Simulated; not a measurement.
## C₃H₆BBr, SMILES BCC(=C)Br: vertical energies of changing the electron count, step by step

Computed with the Python package of the program (0.2.0).

Run as a notebook:

**Cell 1**
```python
import dft as az
from ase import Atoms
```

**Cell 2**
```python
def total_energy(molecule, charge=0, unpaired=0):
    calc = (
        molecule.calculation()
        .basis(gaussian='cc-pVDZ')
        .functional('PBE0')
    )
    if charge:
        calc = calc.charge(charge)
    if unpaired:
        calc = calc.spin('collinear', total=unpaired)
    return calc.run(threads=1, pin='off').report['free_energy_ev']

atoms = Atoms(['B', 'C', 'C', 'C', 'Br', 'H', 'H', 'H', 'H', 'H', 'H'], positions=[
    (-1.5834, 0.2732, 0.3124),
    (-0.1725, 0.0959, 0.8883),
    (0.8322, 0.198, -0.2124),
    (1.1391, -0.7974, -1.0633),
    (1.9359, 1.773, -0.3585),
    (-2.2893, 1.2442, 0.667),
    (-2.0381, -0.4263, -0.5024),
    (-0.0722, -0.8739, 1.3834),
    (0.0241, 0.8993, 1.6947),
    (0.4806, -1.7185, -0.9744),
    (1.809, -0.7246, -1.8144),
])
c3h6bbr = az.Crystal.molecule_from_ase(atoms)
```

**Cell 3**
```python
parent = total_energy(c3h6bbr, 0, 0)
cation = total_energy(c3h6bbr, 1, 1)
print(f'E(N)   = {parent:.5f} eV')
print(f'E(N-1) = {cation:.5f} eV  (1 unpaired)')
print(f'vertical ionisation energy {cation - parent:.3f} eV')
```
Output:
```text
E(N)   = -73916.04592 eV
E(N-1) = -73906.97599 eV  (1 unpaired)
vertical ionisation energy 9.070 eV
```

At this unrelaxed geometry removing an electron costs 9.07 eV.

Caveats:
- Total energies depend on the basis set; only differences at equal settings carry meaning.
- The geometry is a force-field or estimated start, not a minimum of this method, and the basis set is short of its limit. All parts are taken at fixed geometry, without zero-point energy. At an unrelaxed start these energies can be a whole eV from those at the minimum, and a small affinity can change sign.
- The whole script took 18 s on 1 thread of Arm Neoverse V1, with other jobs on the host, peak memory 0.43 GiB.
